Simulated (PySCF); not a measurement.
# C3H2BBrCl2: core binding energies at several levels of theory, part 3 of 4

PySCF 2.14.0. Atoms count from 0. The steps go on from the part before.

### Step 7. Core holes by ΔSCF: HF, X2C

Job settings and geometry (Å):

```
{"job": {"kind": "xps", "xc": "HF"}, "charge": 0, "multiplicity": 1}
Cl     2.496153     1.668269    -0.050158
B      1.669731     0.125144    -0.086684
Cl     2.599227    -1.351634    -0.220112
C      0.153058     0.073998    -0.005275
C     -1.010805     0.670384     0.069778
Br    -1.941496     2.240538     0.153151
C     -1.107339    -0.798129     0.034405
H     -1.444920    -1.298601    -0.885381
H     -1.351625    -1.347612     0.955731
```

With the program's defaults for keys left out, this is: delta-SCF UKS HF, pcX-2 on the ionised atom, pcseg-1 elsewhere, spin-free X2C.

The log of the run:

```text
ground state, core basis on atom 0 (Cl), 171 functions
  cycle   1  E = -3657.87469237  |g| = 5.82e-01
  cycle   2  E = -3657.96549577  |g| = 3.39e-01
  cycle   3  E = -3657.99674323  |g| = 6.34e-02
  cycle   4  E = -3657.99887931  |g| = 2.10e-02
  cycle   5  E = -3657.99904798  |g| = 6.43e-03
  cycle   6  E = -3657.99907782  |g| = 3.34e-03
  cycle   7  E = -3657.99908389  |g| = 1.02e-03
  cycle   8  E = -3657.99908506  |g| = 4.60e-04
  E(ground) = -3657.99908506 Eh
hole in Cl 1s of atom 0
  cycle   1  E = -3552.77684804  |g| = 5.42e+00
  cycle   2  E = -3553.88060786  |g| = 1.14e+00
  cycle   3  E = -3553.99495550  |g| = 1.05e-01
  cycle   4  E = -3553.99733045  |g| = 2.05e-02
  cycle   5  E = -3553.99755550  |g| = 7.30e-03
  cycle   6  E = -3553.99761742  |g| = 3.99e-03
  cycle   7  E = -3553.99763913  |g| = 1.53e-03
  cycle   8  E = -3553.99764577  |g| = 7.85e-04
  cycle   9  E = -3553.99764703  |g| = 2.19e-04
  E(ion) = -3553.99764703 Eh   <S^2> = 0.7526   hole on atom = 1.000   binding energy = 2830.023 eV
hole in Cl 2p of atom 0
  cycle   1  E = -3649.95729928  |g| = 1.63e+00
  cycle   2  E = -3650.36166578  |g| = 5.55e-01
  cycle   3  E = -3650.40968773  |g| = 3.44e-02
  cycle   4  E = -3650.41050768  |g| = 1.91e-02
  cycle   5  E = -3650.41074764  |g| = 7.25e-03
  cycle   6  E = -3650.41083856  |g| = 4.12e-03
  cycle   7  E = -3650.41086303  |g| = 1.45e-03
  cycle   8  E = -3650.41086766  |g| = 6.03e-04
  cycle   9  E = -3650.41086839  |g| = 2.03e-04
  E(ion) = -3650.41086839 Eh   <S^2> = 0.7580   hole on atom = 1.001   binding energy = 206.486 eV
  2p3/2 = 205.931 eV   2p1/2 = 207.536 eV
ground state, core basis on atom 1 (B), 160 functions
  cycle   1  E = -3657.81314031  |g| = 2.96e-02
  cycle   2  E = -3657.81330113  |g| = 8.83e-03
  cycle   3  E = -3657.81331912  |g| = 4.52e-03
  cycle   4  E = -3657.81332504  |g| = 9.97e-04
  cycle   5  E = -3657.81332541  |g| = 3.44e-04
  E(ground) = -3657.81332541 Eh
hole in B 1s of atom 1
  cycle   1  E = -3650.08060866  |g| = 1.17e+00
  cycle   2  E = -3650.12351156  |g| = 9.13e-01
  cycle   3  E = -3650.48545118  |g| = 2.11e-01
  cycle   4  E = -3650.50924202  |g| = 5.04e-02
  cycle   5  E = -3650.51113985  |g| = 2.14e-02
  cycle   6  E = -3650.51220279  |g| = 1.58e-02
  cycle   7  E = -3650.51328901  |g| = 1.32e-02
  cycle   8  E = -3650.51435733  |g| = 1.35e-02
  cycle   9  E = -3650.51453270  |g| = 1.35e-02
  cycle  10  E = -3650.51246098  |g| = 1.30e-02
[... 30 cycles left out ...]
  cycle  41  E = -3650.50689902  |g| = 1.61e-02
  cycle  42  E = -3650.50710996  |g| = 1.52e-02
  cycle  43  E = -3650.50812453  |g| = 1.15e-02
  cycle  44  E = -3650.50811514  |g| = 1.16e-02
  cycle  45  E = -3650.50665544  |g| = 1.77e-02
  cycle  46  E = -3650.50980864  |g| = 1.48e-02
  cycle  47  E = -3650.50711993  |g| = 1.55e-02
  cycle  48  E = -3650.50749576  |g| = 1.39e-02
  cycle  49  E = -3650.50755390  |g| = 1.39e-02
  cycle  50  E = -3650.50790502  |g| = 1.27e-02
hole again with damping 0.5
  cycle   1  E = -3650.08060866  |g| = 1.17e+00
  cycle   2  E = -3650.12351156  |g| = 9.13e-01
  cycle   3  E = -3650.50265242  |g| = 1.09e-01
  cycle   4  E = -3650.50873974  |g| = 4.37e-02
  cycle   5  E = -3650.50994875  |g| = 3.10e-02
  cycle   6  E = -3650.51140630  |g| = 1.89e-02
  cycle   7  E = -3650.51246373  |g| = 1.58e-02
  cycle   8  E = -3650.51346813  |g| = 1.32e-02
  cycle   9  E = -3650.51433374  |g| = 1.33e-02
  cycle  10  E = -3650.51447777  |g| = 1.33e-02
[... 60 cycles left out ...]
  cycle  71  E = -3650.50662529  |g| = 1.96e-02
  cycle  72  E = -3650.50666304  |g| = 1.90e-02
  cycle  73  E = -3650.50673819  |g| = 1.85e-02
  cycle  74  E = -3650.50646975  |g| = 2.04e-02
  cycle  75  E = -3650.50630267  |g| = 2.13e-02
  cycle  76  E = -3650.50619781  |g| = 2.17e-02
  cycle  77  E = -3650.50618546  |g| = 2.12e-02
  cycle  78  E = -3650.50646363  |g| = 1.93e-02
  cycle  79  E = -3650.50620836  |g| = 2.05e-02
  cycle  80  E = -3650.50907227  |g| = 9.23e-03
hole again, all orbitals by overlap
  cycle   1  E = -3650.08060866  |g| = 1.17e+00
  cycle   2  E = -3650.12351156  |g| = 9.13e-01
  cycle   3  E = -3650.50265242  |g| = 1.09e-01
  cycle   4  E = -3650.50873974  |g| = 4.37e-02
  cycle   5  E = -3650.50994875  |g| = 3.10e-02
  cycle   6  E = -3650.51140630  |g| = 1.89e-02
  cycle   7  E = -3650.51246373  |g| = 1.58e-02
  cycle   8  E = -3650.51346813  |g| = 1.32e-02
  cycle   9  E = -3650.51433374  |g| = 1.33e-02
  cycle  10  E = -3650.51447777  |g| = 1.33e-02
[... 60 cycles left out ...]
  cycle  71  E = -3650.50662529  |g| = 1.96e-02
  cycle  72  E = -3650.50666304  |g| = 1.90e-02
  cycle  73  E = -3650.50673819  |g| = 1.85e-02
  cycle  74  E = -3650.50646975  |g| = 2.04e-02
  cycle  75  E = -3650.50630267  |g| = 2.13e-02
  cycle  76  E = -3650.50619781  |g| = 2.17e-02
  cycle  77  E = -3650.50618546  |g| = 2.12e-02
  cycle  78  E = -3650.50646363  |g| = 1.93e-02
  cycle  79  E = -3650.50620836  |g| = 2.05e-02
  cycle  80  E = -3650.50907227  |g| = 9.23e-03
  E(ion) = -3650.50907227 Eh   <S^2> = 0.8289   hole on atom = 1.000   binding energy = 198.759 eV
ground state, core basis on atom 3 (C), 160 functions
  cycle   1  E = -3657.81940246  |g| = 3.28e-02
  cycle   2  E = -3657.81956854  |g| = 6.50e-03
  cycle   3  E = -3657.81958118  |g| = 3.23e-03
  cycle   4  E = -3657.81958415  |g| = 6.12e-04
  cycle   5  E = -3657.81958437  |g| = 2.66e-04
  E(ground) = -3657.81958437 Eh
hole in C 1s of atom 3
  cycle   1  E = -3646.55493016  |g| = 1.51e+00
  cycle   2  E = -3646.78034749  |g| = 9.97e-01
  cycle   3  E = -3647.12941940  |g| = 1.58e-01
  cycle   4  E = -3647.14143893  |g| = 4.16e-02
  cycle   5  E = -3647.14279263  |g| = 2.11e-02
  cycle   6  E = -3647.14366080  |g| = 1.47e-02
  cycle   7  E = -3647.14445440  |g| = 9.65e-03
  cycle   8  E = -3647.14480301  |g| = 6.38e-03
  cycle   9  E = -3647.14504287  |g| = 3.78e-03
  cycle  10  E = -3647.14513366  |g| = 1.77e-03
  cycle  11  E = -3647.14515398  |g| = 8.82e-04
  cycle  12  E = -3647.14515759  |g| = 3.91e-04
  E(ion) = -3647.14515759 Eh   <S^2> = 0.8678   hole on atom = 1.000   binding energy = 290.466 eV
ground state, core basis on atom 4 (C), 160 functions
  cycle   1  E = -3657.82472383  |g| = 3.46e-02
  cycle   2  E = -3657.82489933  |g| = 1.33e-02
  cycle   3  E = -3657.82493312  |g| = 6.54e-03
  cycle   4  E = -3657.82494395  |g| = 6.07e-04
  cycle   5  E = -3657.82494413  |g| = 2.27e-04
  E(ground) = -3657.82494413 Eh
hole in C 1s of atom 4
  cycle   1  E = -3646.48073524  |g| = 1.51e+00
  cycle   2  E = -3646.62432258  |g| = 1.14e+00
  cycle   3  E = -3647.06522543  |g| = 1.78e-01
  cycle   4  E = -3647.08180363  |g| = 6.02e-02
  cycle   5  E = -3647.08459512  |g| = 3.12e-02
  cycle   6  E = -3647.08689547  |g| = 2.46e-02
  cycle   7  E = -3647.08964429  |g| = 2.10e-02
  cycle   8  E = -3647.09216402  |g| = 1.85e-02
  cycle   9  E = -3647.09535242  |g| = 1.25e-02
  cycle  10  E = -3647.09701982  |g| = 1.02e-02
  cycle  11  E = -3647.09731170  |g| = 1.24e-02
  cycle  12  E = -3647.09657283  |g| = 8.80e-03
  cycle  13  E = -3647.09660229  |g| = 1.09e-02
  cycle  14  E = -3647.09654830  |g| = 1.13e-02
  cycle  15  E = -3647.09663189  |g| = 1.40e-02
  cycle  16  E = -3647.09666168  |g| = 2.86e-03
  cycle  17  E = -3647.09663554  |g| = 4.57e-03
  cycle  18  E = -3647.09663534  |g| = 1.51e-03
  cycle  19  E = -3647.09663589  |g| = 7.57e-04
  cycle  20  E = -3647.09663548  |g| = 1.53e-04
  E(ion) = -3647.09663548 Eh   <S^2> = 1.2177   hole on atom = 1.000   binding energy = 291.932 eV
ground state, core basis on atom 6 (C), 160 functions
  cycle   1  E = -3657.81703534  |g| = 2.93e-02
  cycle   2  E = -3657.81714295  |g| = 1.01e-02
  cycle   3  E = -3657.81716305  |g| = 5.06e-03
  cycle   4  E = -3657.81716956  |g| = 7.04e-04
  cycle   5  E = -3657.81716975  |g| = 2.78e-04
  E(ground) = -3657.81716975 Eh
hole in C 1s of atom 6
  cycle   1  E = -3646.53383706  |g| = 1.50e+00
  cycle   2  E = -3646.85004533  |g| = 8.57e-01
  cycle   3  E = -3647.09755701  |g| = 1.24e-01
  cycle   4  E = -3647.10450754  |g| = 3.05e-02
  cycle   5  E = -3647.10528562  |g| = 1.89e-02
  cycle   6  E = -3647.10580035  |g| = 1.15e-02
  cycle   7  E = -3647.10614042  |g| = 5.22e-03
  cycle   8  E = -3647.10621362  |g| = 2.23e-03
  cycle   9  E = -3647.10622465  |g| = 9.22e-04
  cycle  10  E = -3647.10622701  |g| = 5.82e-04
  cycle  11  E = -3647.10622839  |g| = 5.17e-04
  cycle  12  E = -3647.10622942  |g| = 5.10e-04
  cycle  13  E = -3647.10623036  |g| = 5.11e-04
  cycle  14  E = -3647.10622947  |g| = 5.08e-04
  cycle  15  E = -3647.10621864  |g| = 4.59e-04
  E(ion) = -3647.10621864 Eh   <S^2> = 0.7980   hole on atom = 1.000   binding energy = 291.460 eV
```

Wall time 2.9 min (1 thread of Arm Neoverse V1, shared host); peak memory 0.64 GiB.

**What went wrong.** The run did not converge. Numbers from the part that failed are no properties of the molecule.

### Step 8. X-ray photoelectron lines: SCAN, X2C

Same as in step 7 but for these lines:

```diff
@@ -1,2 +1,2 @@
-{"job": {"kind": "xps", "xc": "HF"}, "charge": 0, "multiplicity": 1}
+{"job": {"kind": "xps", "basis": "pcX-1"}, "charge": 0, "multiplicity": 1}
 Cl     2.496153     1.668269    -0.050158
```

Method: delta-SCF UKS SCAN, pcX-1 on the ionised atom, pcseg-1 elsewhere, spin-free X2C.

The log of the run:

```text
ground state, core basis on atom 0 (Cl), 151 functions
  cycle   1  E = -3662.07515673  |g| = 4.02e-01
  cycle   2  E = -3662.00712108  |g| = 6.32e-01
  cycle   3  E = -3662.10833579  |g| = 1.71e-01
  cycle   4  E = -3662.11585326  |g| = 6.86e-02
  cycle   5  E = -3662.11709923  |g| = 1.63e-02
  cycle   6  E = -3662.11717131  |g| = 3.57e-03
  cycle   7  E = -3662.11717230  |g| = 1.94e-03
  cycle   8  E = -3662.11717148  |g| = 4.85e-04
  E(ground) = -3662.26129745 Eh
hole in Cl 1s of atom 0
  cycle   1  E = -3556.90068961  |g| = 5.47e+00
  cycle   2  E = -3557.20650726  |g| = 2.19e+00
  cycle   3  E = -3557.56900510  |g| = 9.91e-01
  cycle   4  E = -3557.92190568  |g| = 6.32e-01
  cycle   5  E = -3558.12726599  |g| = 2.02e-01
  cycle   6  E = -3558.14437396  |g| = 9.50e-02
  cycle   7  E = -3558.14952329  |g| = 3.02e-02
  cycle   8  E = -3558.15005119  |g| = 8.57e-03
  cycle   9  E = -3558.15007755  |g| = 4.77e-03
  cycle  10  E = -3558.15009199  |g| = 8.80e-04
  cycle  11  E = -3558.15009270  |g| = 2.10e-04
  E(ion) = -3558.30248646 Eh   <S^2> = 0.7521   hole on atom = 1.000   binding energy = 2828.863 eV
hole in Cl 2p of atom 0
  cycle   1  E = -3654.03449045  |g| = 1.70e+00
  cycle   2  E = -3653.88895242  |g| = 1.31e+00
  cycle   3  E = -3654.28245041  |g| = 5.68e-01
  cycle   4  E = -3654.45436021  |g| = 2.93e-01
  cycle   5  E = -3654.49405629  |g| = 1.12e-01
  cycle   6  E = -3654.50009700  |g| = 3.57e-02
  cycle   7  E = -3654.50082158  |g| = 1.07e-02
  cycle   8  E = -3654.50088944  |g| = 4.54e-03
  cycle   9  E = -3654.50089926  |g| = 1.98e-03
  cycle  10  E = -3654.50090186  |g| = 7.38e-04
  cycle  11  E = -3654.50090092  |g| = 1.49e-04
  E(ion) = -3654.65492089 Eh   <S^2> = 0.7514   hole on atom = 1.001   binding energy = 206.980 eV
  2p3/2 = 206.382 eV   2p1/2 = 208.025 eV
ground state, core basis on atom 1 (B), 139 functions
  cycle   1  E = -3661.93185015  |g| = 2.69e-02
  cycle   2  E = -3661.93158767  |g| = 3.43e-02
  cycle   3  E = -3661.93184505  |g| = 1.89e-02
  cycle   4  E = -3661.93193537  |g| = 6.33e-03
  cycle   5  E = -3661.93194328  |g| = 7.47e-04
  cycle   6  E = -3661.93194744  |g| = 2.89e-04
  E(ground) = -3662.09359924 Eh
hole in B 1s of atom 1
  cycle   1  E = -3654.22540164  |g| = 1.18e+00
  cycle   2  E = -3651.18034072  |g| = 2.43e+00
  cycle   3  E = -3654.35118384  |g| = 6.58e-01
  cycle   4  E = -3654.54689146  |g| = 4.28e-01
  cycle   5  E = -3654.65304104  |g| = 1.49e-01
  cycle   6  E = -3654.65836356  |g| = 1.16e-01
  cycle   7  E = -3654.66646536  |g| = 3.57e-02
  cycle   8  E = -3654.66739164  |g| = 1.95e-02
  cycle   9  E = -3654.66758493  |g| = 2.03e-02
  cycle  10  E = -3654.66774165  |g| = 6.44e-03
  cycle  11  E = -3654.66295159  |g| = 2.67e-01
  cycle  12  E = -3654.51397569  |g| = 8.17e-01
  cycle  13  E = -3654.46547638  |g| = 9.12e-01
  cycle  14  E = -3654.66653702  |g| = 1.71e-01
  cycle  15  E = -3654.66645968  |g| = 1.33e-01
  cycle  16  E = -3654.54979738  |g| = 7.04e-01
  cycle  17  E = -3654.66767066  |g| = 5.96e-02
  cycle  18  E = -3654.66783989  |g| = 1.50e-02
  cycle  19  E = -3654.66760814  |g| = 5.76e-02
  cycle  20  E = -3654.56608424  |g| = 6.52e-01
  cycle  21  E = -3654.66780257  |g| = 8.82e-03
  cycle  22  E = -3654.66777352  |g| = 9.14e-03
  cycle  23  E = -3654.66778057  |g| = 7.31e-03
  cycle  24  E = -3654.66782254  |g| = 4.55e-03
  cycle  25  E = -3654.61153921  |g| = 4.90e-01
  cycle  26  E = -3654.43651690  |g| = 9.66e-01
  cycle  27  E = -3654.51898153  |g| = 7.82e-01
  cycle  28  E = -3654.66785608  |g| = 4.42e-02
  cycle  29  E = -3654.64534159  |g| = 3.27e-01
  cycle  30  E = -3654.65576322  |g| = 2.51e-01
  cycle  31  E = -3654.66646107  |g| = 1.14e-01
  cycle  32  E = -3654.55726744  |g| = 6.79e-01
  cycle  33  E = -3654.48313797  |g| = 8.68e-01
  cycle  34  E = -3654.60681617  |g| = 5.09e-01
  cycle  35  E = -3654.66785532  |g| = 1.80e-02
  cycle  36  E = -3654.65196547  |g| = 2.80e-01
  cycle  37  E = -3654.66780513  |g| = 3.23e-03
  cycle  38  E = -3654.66478077  |g| = 1.47e-01
  cycle  39  E = -3654.66543772  |g| = 1.33e-01
  cycle  40  E = -3654.48203336  |g| = 8.69e-01
  cycle  41  E = -3654.51641435  |g| = 7.88e-01
  cycle  42  E = -3654.64644163  |g| = 3.20e-01
  cycle  43  E = -3654.66154190  |g| = 1.97e-01
  cycle  44  E = -3654.64653802  |g| = 3.19e-01
  cycle  45  E = -3654.66642260  |g| = 1.15e-01
  cycle  46  E = -3654.66778951  |g| = 4.97e-03
  cycle  47  E = -3654.66769769  |g| = 4.19e-02
  cycle  48  E = -3654.66783161  |g| = 9.27e-03
  cycle  49  E = -3654.66780093  |g| = 3.16e-03
  cycle  50  E = -3654.66776981  |g| = 2.38e-02
hole again with damping 0.5
  cycle   1  E = -3654.22540164  |g| = 1.18e+00
  cycle   2  E = -3651.18034072  |g| = 2.43e+00
  cycle   3  E = -3650.25966655  |g| = 2.30e+00
  cycle   4  E = -3641.37226953  |g| = 4.04e+00
  cycle   5  E = -3590.16684184  |g| = 5.89e+00
  cycle   6  E = -3644.47600491  |g| = 3.75e+00
  cycle   7  E = -3654.40632546  |g| = 7.16e-01
  cycle   8  E = -3654.55266778  |g| = 4.32e-01
  cycle   9  E = -3654.65160062  |g| = 1.50e-01
  cycle  10  E = -3654.66398470  |g| = 6.85e-02
  cycle  11  E = -3654.66693650  |g| = 2.78e-02
  cycle  12  E = -3654.66759043  |g| = 1.21e-02
  cycle  13  E = -3654.66785327  |g| = 8.12e-03
  cycle  14  E = -3654.66792437  |g| = 7.78e-03
  cycle  15  E = -3654.66796981  |g| = 4.89e-03
  cycle  16  E = -3654.66799086  |g| = 1.91e-03
  cycle  17  E = -3654.66799220  |g| = 7.06e-04
  cycle  18  E = -3654.66799237  |g| = 2.69e-04
  E(ion) = -3654.82468568 Eh   <S^2> = 0.9286   hole on atom = 1.000   binding energy = 197.797 eV
ground state, core basis on atom 3 (C), 139 functions
  cycle   1  E = -3661.93609242  |g| = 3.42e-02
  cycle   2  E = -3661.93526304  |g| = 6.43e-02
  cycle   3  E = -3661.93626474  |g| = 1.44e-02
  cycle   4  E = -3661.93631578  |g| = 6.72e-03
  cycle   5  E = -3661.93632903  |g| = 1.90e-03
  cycle   6  E = -3661.93632826  |g| = 3.18e-04
  E(ground) = -3662.09685492 Eh
hole in C 1s of atom 3
  cycle   1  E = -3650.66219680  |g| = 1.52e+00
  cycle   2  E = -3648.79677384  |g| = 2.36e+00
  cycle   3  E = -3651.02840891  |g| = 5.98e-01
  cycle   4  E = -3651.13183270  |g| = 4.47e-01
  cycle   5  E = -3651.24165449  |g| = 1.62e-01
  cycle   6  E = -3651.25256002  |g| = 4.91e-02
  cycle   7  E = -3651.25381798  |g| = 1.49e-02
  cycle   8  E = -3651.25396250  |g| = 5.32e-03
  cycle   9  E = -3651.25399976  |g| = 2.97e-03
  cycle  10  E = -3651.25401678  |g| = 1.46e-03
  cycle  11  E = -3651.25402366  |g| = 7.22e-04
  cycle  12  E = -3651.25402157  |g| = 3.91e-04
  E(ion) = -3651.41209156 Eh   <S^2> = 0.7923   hole on atom = 1.000   binding energy = 290.747 eV
ground state, core basis on atom 4 (C), 139 functions
  cycle   1  E = -3661.93427661  |g| = 5.81e-02
  cycle   2  E = -3661.92963522  |g| = 1.44e-01
  cycle   3  E = -3661.93499178  |g| = 1.38e-02
  cycle   4  E = -3661.93504095  |g| = 5.20e-03
  cycle   5  E = -3661.93504889  |g| = 1.34e-03
  cycle   6  E = -3661.93504814  |g| = 3.66e-04
  E(ground) = -3662.09554418 Eh
hole in C 1s of atom 4
  cycle   1  E = -3650.59723881  |g| = 1.52e+00
  cycle   2  E = -3645.04310425  |g| = 2.93e+00
  cycle   3  E = -3649.78966726  |g| = 1.10e+00
  cycle   4  E = -3650.79395122  |g| = 7.45e-01
  cycle   5  E = -3651.08786563  |g| = 4.54e-01
  cycle   6  E = -3651.18151687  |g| = 1.83e-01
  cycle   7  E = -3651.19804703  |g| = 5.52e-02
  cycle   8  E = -3651.19979361  |g| = 1.42e-02
  cycle   9  E = -3651.20002358  |g| = 8.21e-03
  cycle  10  E = -3651.20018905  |g| = 6.11e-03
  cycle  11  E = -3651.20028870  |g| = 4.23e-03
  cycle  12  E = -3651.20031834  |g| = 2.34e-03
  cycle  13  E = -3651.20032503  |g| = 7.94e-04
  cycle  14  E = -3651.20032539  |g| = 5.52e-04
  cycle  15  E = -3651.20032534  |g| = 1.60e-04
  E(ion) = -3651.35735678 Eh   <S^2> = 0.8598   hole on atom = 1.000   binding energy = 292.201 eV
ground state, core basis on atom 6 (C), 139 functions
  cycle   1  E = -3661.93520419  |g| = 4.47e-02
  cycle   2  E = -3661.93374755  |g| = 8.51e-02
  cycle   3  E = -3661.93555897  |g| = 1.87e-02
  cycle   4  E = -3661.93564447  |g| = 6.61e-03
  cycle   5  E = -3661.93565512  |g| = 1.57e-03
  cycle   6  E = -3661.93565464  |g| = 5.04e-04
  cycle   7  E = -3661.93566038  |g| = 9.20e-05
  E(ground) = -3662.09541150 Eh
hole in C 1s of atom 6
  cycle   1  E = -3650.64830613  |g| = 1.51e+00
  cycle   2  E = -3649.26324210  |g| = 2.18e+00
  cycle   3  E = -3651.09325679  |g| = 4.74e-01
  cycle   4  E = -3651.11434906  |g| = 4.28e-01
  cycle   5  E = -3651.22184708  |g| = 1.00e-01
  cycle   6  E = -3651.22597806  |g| = 3.96e-02
  cycle   7  E = -3651.22679936  |g| = 1.80e-02
  cycle   8  E = -3651.22695288  |g| = 8.11e-03
  cycle   9  E = -3651.22699541  |g| = 3.14e-03
  cycle  10  E = -3651.22700616  |g| = 1.23e-03
  cycle  11  E = -3651.22700735  |g| = 4.65e-04
  E(ion) = -3651.38439016 Eh   <S^2> = 0.7738   hole on atom = 1.000   binding energy = 291.462 eV
```

It took 47 s on 1 thread of Arm Neoverse V1, shared host; peak memory 0.43 GiB.

The holes in one table. −ε is the ground-state orbital energy:

| hole | stands for | environment | ΔSCF (eV; 2p as the shell's mean) | −ε (eV) | ⟨S²⟩ |
| --- | --- | --- | --- | --- | --- |
| Cl1s on Cl0 | Cl0, Cl2 | chlorine bonded to B | 2828.86 | 2764.1 | 0.752 |
| Cl2p on Cl0 | Cl0, Cl2 | chlorine bonded to B | 206.93 | 193.9 | 0.751 |
| B1s on B1 | B1 | boron bonded to C, 2 Cl | 197.80 (doubtful) | 182.7 | 0.929 |
| C1s on C3 | C3 | fully substituted alkene carbon | 290.75 | 274.4 | 0.792 |
| C1s on C4 | C4 | fully substituted alkene carbon bonded to Br | 292.20 (doubtful) | 276.1 | 0.860 |
| C1s on C6 | C6 | three-membered-ring carbon | 291.46 | 274.8 | 0.774 |

Each hole run stands for the others of its class of like atoms.

Doubtful: the ion did not converge, its hole moved, or its ⟨S²⟩ is well above 0.75.

With the spin-orbit splitting: Cl0 2p3/2 206.38, 2p1/2 208.02 eV. The table gives each 2p level as the mean over the whole 2p shell (two parts 2p3/2, one part 2p1/2), which differs a little from the single hole in the log.

[end of part 3 of 4]
